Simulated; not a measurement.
# CH4BrClSi: rigid scan of one bond length

How does the energy of CH4BrClSi change as one bond is stretched? Aim: a rigid scan of one bond length, for CH4BrClSi, run from a script. SMILES: Cl[SiH2]CBr.

Computed with an electronic-structure code through its Python package. Level of theory: r2SCAN0/def2-SVP.

**1. The system**

Bond lengths: Cl1–Si2 2.024 Å, Si2–C3 1.799 Å, C3–Br4 1.985 Å, Si2–H5 1.481 Å, Si2–H6 1.483 Å, C3–H7 1.136 Å, C3–H8 1.071 Å. Angles: Cl1–Si2–C3 109.1°, Cl1–Si2–H5 109.6°, Cl1–Si2–H6 107.0°, C3–Si2–H5 113.4°, C3–Si2–H6 110.7°, H5–Si2–H6 106.8°, Si2–C3–Br4 113.1°, Si2–C3–H7 114.2°, Si2–C3–H8 117.0°, Br4–C3–H7 100.5°, Br4–C3–H8 105.3°, H7–C3–H8 105.0°.

No structure file is read: the coordinates are typed or built in the script.

**2. The code**

run_scan.py

```python
from dataclasses import dataclass

import dft as az
from ase import Atoms
import matplotlib.pyplot as plt
import numpy as np


@dataclass
class RunConfig:
    basis: str = 'def2-SVP'
    functional: str = 'r2scan0'


opts = RunConfig()

atoms = Atoms(['Cl', 'Si', 'C', 'Br', 'H', 'H', 'H', 'H'], positions=[
    (-2.3416, -0.211, 0.4359),
    (-0.6424, 0.4057, -0.4746),
    (0.7561, -0.4864, 0.2227),
    (1.2151, 0.1023, 2.0618),
    (-0.5208, 1.8774, -0.3559),
    (-0.7906, 0.1023, -1.9183),
    (1.7424, -0.2953, -0.3077),
    (0.6739, -1.5522, 0.2803),
])
molecule = az.Crystal.molecule_from_ase(atoms)

symbols = [site.symbol for site in molecule.cartesian_sites]
start = np.array([site.position_ang for site in molecule.cartesian_sites])
axis = (start[4] - start[1]) / np.linalg.norm(start[4] - start[1])
moving = [4]
lengths, energies = [1.304, 1.363, 1.422, 1.481, 1.541, 1.6, 1.659, 1.748], []
for length in lengths:
    xyz = start.copy()
    xyz[moving] += (length - np.linalg.norm(start[4] - start[1])) * axis
    point = az.Crystal.molecule()
    for symbol, xyz in zip(symbols, xyz):
        point = point.atom(symbol, xyz.tolist())
    calculation = point.calculation().basis(gaussian=opts.basis).functional(opts.functional)
    summary = calculation.run(threads=1).report
    energies.append(summary['free_energy_ev'])
    print(f'r = {length:6.3f} A  E = {energies[-1]:.5f} eV  <S^2> = {abs(summary["mean_field"]["state"]["spin_squared"]):.3f}')

fit = np.polynomial.Polynomial.fit(lengths, np.array(energies) - min(energies), 4).convert()
roots = [r.real for r in fit.deriv().roots() if abs(r.imag) < 1e-9 and fit.deriv(2)(r.real) > 0]
r_e = min(roots, key=lambda r: abs(r - lengths[int(np.argmin(energies))]))
print(f'minimum of the fit at {r_e:.4f} A, force constant {fit.deriv(2)(r_e):.2f} eV/A^2')
plt.figure(figsize=(4.5, 3))
plt.plot(lengths, np.array(energies) - min(energies), 'o-')
plt.xlabel('bond length (A)')
plt.ylabel('E - E(min) (eV)')
plt.tight_layout()
plt.savefig('scan.png', dpi=100)
```

**3. The run**

Run with:

```
$ python run_scan.py
```

Output:

```text
r =  1.304 A  E = -91531.24025 eV  <S^2> = 0.000
r =  1.363 A  E = -91531.46993 eV  <S^2> = 0.000
r =  1.422 A  E = -91531.59022 eV  <S^2> = 0.000
r =  1.481 A  E = -91531.62488 eV  <S^2> = 0.000
r =  1.541 A  E = -91531.59208 eV  <S^2> = 0.000
r =  1.600 A  E = -91531.50854 eV  <S^2> = 0.000
r =  1.659 A  E = -91531.38644 eV  <S^2> = 0.000
r =  1.748 A  E = -91531.15015 eV  <S^2> = 0.000
minimum of the fit at 1.4796 A, force constant 19.21 eV/A^2
```

It took 64 s on 1 thread of Arm Neoverse V1, shared host; peak memory 0.35 GiB.

**4. Run by run**

From the records of these 8 runs:

| run | distance (Å) | energy from run 4 (eV) | SCF cycles | CPU time (s) |
| --- | --- | --- | --- | --- |
| 1 | 1.30 | 0.3846 | 16 | 8 |
| 2 | 1.36 | 0.1549 | 16 | 7.8 |
| 3 | 1.42 | 0.0347 | 16 | 7.7 |
| 4 | 1.48 | 0.0000 | 16 | 8.2 |
| 5 | 1.54 | 0.0328 | 16 | 7.9 |
| 6 | 1.60 | 0.1163 | 16 | 7.7 |
| 7 | 1.66 | 0.2384 | 16 | 7.7 |
| 8 | 1.75 | 0.4747 | 16 | 7.5 |

**5. Results**

| quantity | value |
| --- | --- |
| bond length at the fit's minimum | 1.4796 Å |
| runs compared | 8 |
| range of energy | 0.475 eV |
| lowest point, distance (Å) | 1.48 |

What this shows: The curve has its lowest point inside the range, at 1.48. The ends stand 0.385 and 0.475 eV above it. Total energies depend on the basis set; only differences at equal settings carry meaning. The rest of the molecule is held rigid at a force-field or estimated start geometry, and the basis set is modest; single-reference methods fail as a bond breaks.
